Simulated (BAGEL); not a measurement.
# CH3BF2S (methylthiodifluoroborane): HF/3-21G (density fitting with qzvpp-jkfit)

Aim: the energy change on altering one bond length of CH3BF2S (methylthiodifluoroborane) at HF/3-21G (density fitting with qzvpp-jkfit), from 2 runs. 

The results are computed with BAGEL 1.2.2.

1 further run of the same task is left out (set aside as unsound or not needed). Runs told in other sessions of the task aren't counted.

**1. The structure to begin with**

The species is CH3BF2S (8 atoms), meant as a singlet with charge 0. SMILES: `CSB(F)F`. Geometry: relaxed at PBE0-D4/def2-TZVP.

Bond lengths: C1–S2 1.812 Å, S2–B3 1.791 Å, B3–F4 1.320 Å, B3–F5 1.323 Å, C1–H6 1.088 Å, C1–H7 1.089 Å, C1–H8 1.088 Å. Angles: C1–S2–B3 101.2°, S2–B3–F4 119.6°, S2–B3–F5 122.5°, F4–B3–F5 117.9°, S2–C1–H6 110.8°, S2–C1–H7 106.5°, S2–C1–H8 110.8°, H6–C1–H7 109.3°, H6–C1–H8 110.0°, H7–C1–H8 109.3°.

**2. The energy at HF/3-21G (density fitting with qzvpp-jkfit)**

Input file job.json:

```json
{ "bagel": [

{
  "title": "molecule",
  "basis": "3-21g",
  "df_basis": "qzvpp-jkfit",
  "angstrom": true,
  "geometry": [
    { "atom": "C", "xyz": [   -0.803300,    0.136900,    0.921900 ] },
    { "atom": "S", "xyz": [    0.719300,   -0.779600,    0.569900 ] },
    { "atom": "B", "xyz": [    1.068100,   -0.245300,   -1.103500 ] },
    { "atom": "F", "xyz": [    2.133800,   -0.711800,   -1.727700 ] },
    { "atom": "F", "xyz": [    0.295400,    0.609600,   -1.753200 ] },
    { "atom": "H", "xyz": [   -0.637500,    1.209000,    0.840300 ] },
    { "atom": "H", "xyz": [   -1.080700,   -0.107300,    1.946100 ] },
    { "atom": "H", "xyz": [   -1.603000,   -0.168600,    0.250500 ] }
  ]
},
{
  "title": "hf"
},
{
  "title": "print",
  "file": "orbitals.molden",
  "orbitals": true
}

]}
```

Command:

```bash
BAGEL_NUM_THREADS=1 BAGEL job.json > job.out
```

What it wrote:

```text
* using 1 threads per process

  ===============================================================
  ===============================================================

  *** Geometry ***

  { "atom" : "C", "xyz" : [     -1.518017,      0.258704,      1.742139 ] },
  { "atom" : "S", "xyz" : [      1.359280,     -1.473230,      1.076955 ] },
  { "atom" : "B", "xyz" : [      2.018416,     -0.463550,     -2.085313 ] },
  { "atom" : "F", "xyz" : [      4.032298,     -1.345107,     -3.264880 ] },
  { "atom" : "F", "xyz" : [      0.558225,      1.151977,     -3.313068 ] },
  { "atom" : "H", "xyz" : [     -1.204700,      2.284679,      1.587937 ] },
  { "atom" : "H", "xyz" : [     -2.042227,     -0.202768,      3.677596 ] },
  { "atom" : "H", "xyz" : [     -3.029231,     -0.318608,      0.473376 ] },

  Number of auxiliary basis functions:      486

  Since a DF basis is specified, we compute 2- and 3-index integrals:
    o Being stored without compression. Storage requirement is 0.012 GB

  Number of basis functions:       55
  Number of electrons      :       48

    * METHOD: MOLECULE                             0.15

  *** RHF ***

  === Nuclear Repulsion ===
   215.6601556498

      * DIIS with orbital gradients will be used.

  === RHF iteration (3-21g) ===
      0       -657.32708251          0.02455434           0.04
      1       -657.43557169          0.01362870           0.03
      2       -657.46953855          0.00116504           0.03
      3       -657.47013660          0.00017348           0.03
      4       -657.47015523          0.00005027           0.03
      5       -657.47015709          0.00001032           0.03
      6       -657.47015716          0.00000262           0.03
      7       -657.47015717          0.00000086           0.03
      8       -657.47015717          0.00000022           0.03
      9       -657.47015717          0.00000008           0.03
     10       -657.47015717          0.00000003           0.03
     11       -657.47015717          0.00000001           0.03
    * SCF iteration converged.

    * Permanent dipole moment:
           (    0.742343,    -0.370249,    -0.336759) a.u.

    * METHOD: HF                                   0.50

    * METHOD: PRINT                                0.01

  ===============================================================
```

Run time: 0.78 s. Hardware: 1 thread of Arm Neoverse V2, shared host.

**3. The distorted shape at the same level**

Input file hf.json:

```json
{ "bagel": [

{
  "title": "molecule",
  "basis": "3-21g",
  "df_basis": "qzvpp-jkfit",
  "angstrom": "true",
  "geometry": [
    { "atom": "C", "xyz": [      -2.082164,       0.696711,       1.670954 ] },
    { "atom": "S", "xyz": [      -0.559564,      -0.219789,       1.318954 ] },
    { "atom": "B", "xyz": [      -0.210764,       0.314511,      -0.354446 ] },
    { "atom": "F", "xyz": [       2.133800,      -0.711800,      -1.727700 ] },
    { "atom": "F", "xyz": [      -0.983464,       1.169411,      -1.004146 ] },
    { "atom": "H", "xyz": [      -1.916364,       1.768811,       1.589354 ] },
    { "atom": "H", "xyz": [      -2.359564,       0.452511,       2.695154 ] },
    { "atom": "H", "xyz": [      -2.881864,       0.391211,       0.999554 ] }
  ]
},

{
  "title": "hf",
  "charge": 0
},

{
  "title": "print",
  "file": "orbitals.molden",
  "orbitals": "true"
}

]}
```

Command:

```bash
BAGEL_NUM_THREADS=1 BAGEL hf.json > hf.out
```

What it wrote:

```text
* using 1 threads per process

  ===============================================================
  ===============================================================

  *** Geometry ***

  { "atom" : "C", "xyz" : [     -3.934720,      1.316593,      3.157645 ] },
  { "atom" : "S", "xyz" : [     -1.057423,     -0.415341,      2.492462 ] },
  { "atom" : "B", "xyz" : [     -0.398286,      0.594340,     -0.669806 ] },
  { "atom" : "F", "xyz" : [      4.032298,     -1.345107,     -3.264880 ] },
  { "atom" : "F", "xyz" : [     -1.858478,      2.209867,     -1.897561 ] },
  { "atom" : "H", "xyz" : [     -3.621403,      3.342568,      3.003444 ] },
  { "atom" : "H", "xyz" : [     -4.458930,      0.855122,      5.093103 ] },
  { "atom" : "H", "xyz" : [     -5.445934,      0.739282,      1.888883 ] },

  Number of auxiliary basis functions:      486

  Since a DF basis is specified, we compute 2- and 3-index integrals:
    o Being stored without compression. Storage requirement is 0.012 GB

  Number of basis functions:       55
  Number of electrons      :       48

    * METHOD: MOLECULE                             0.14

  *** RHF ***

  === Nuclear Repulsion ===
   186.0253439584

      * DIIS with orbital gradients will be used.

  === RHF iteration (3-21g) ===
      0       -656.84990001          0.02923515           0.04
      1       -655.13757505          0.08351550           0.03
      2       -657.11611934          0.00910432           0.03
      3       -657.14368023          0.00458261           0.03
      4       -657.14984449          0.00188696           0.03
      5       -657.15188005          0.00047172           0.03
      6       -657.15199333          0.00013334           0.03
      7       -657.15200460          0.00007666           0.03
      8       -657.15201581          0.00004668           0.03
      9       -657.15202224          0.00003008           0.03
     10       -657.15202565          0.00001067           0.03
     11       -657.15202604          0.00000348           0.03
     12       -657.15202606          0.00000081           0.03
     13       -657.15202606          0.00000026           0.03
     14       -657.15202606          0.00000011           0.03
     15       -657.15202606          0.00000004           0.03
     16       -657.15202606          0.00000002           0.03
     17       -657.15202606          0.00000001           0.03
     18       -657.15202606          0.00000001           0.03
     19       -657.15202606          0.00000001           0.03
    * SCF iteration converged.

    * Permanent dipole moment:
           (    2.681429,    -1.098524,    -1.730905) a.u.

    * METHOD: HF                                   0.78

    * METHOD: PRINT                                0.01

  ===============================================================
```

Wall time 1.1 s (1 thread of Arm Neoverse V2, shared host).

**4. Results**

Level: HF/3-21G (density fitting with qzvpp-jkfit).

| quantity | value |
| --- | --- |
| first shape: total energy | -657.47016 Eh |
| first shape: dipole moment | 2.28 D |
| first shape: HOMO energy | -10.74 eV |
| first shape: LUMO energy | 4.37 eV |
| first shape: HOMO–LUMO gap | 15.11 eV |
| distorted shape: total energy | -657.15203 Eh |
| distorted shape: dipole moment | 8.58 D |
| distorted shape: HOMO energy | -9.33 eV |
| distorted shape: LUMO energy | -0.94 eV |
| distorted shape: HOMO–LUMO gap | 8.40 eV |
| energy change with the B3–F4 bond stretched from 1.320 to 2.905 Å | 8.657 eV |

With the B3–F4 bond stretched from 1.320 to 2.905 Å the energy rises by 8.66 eV (835 kJ/mol). The first shape isn't relaxed at this level, so the change isn't measured from a minimum. A restricted reference can't describe the breaking bond well at this length.
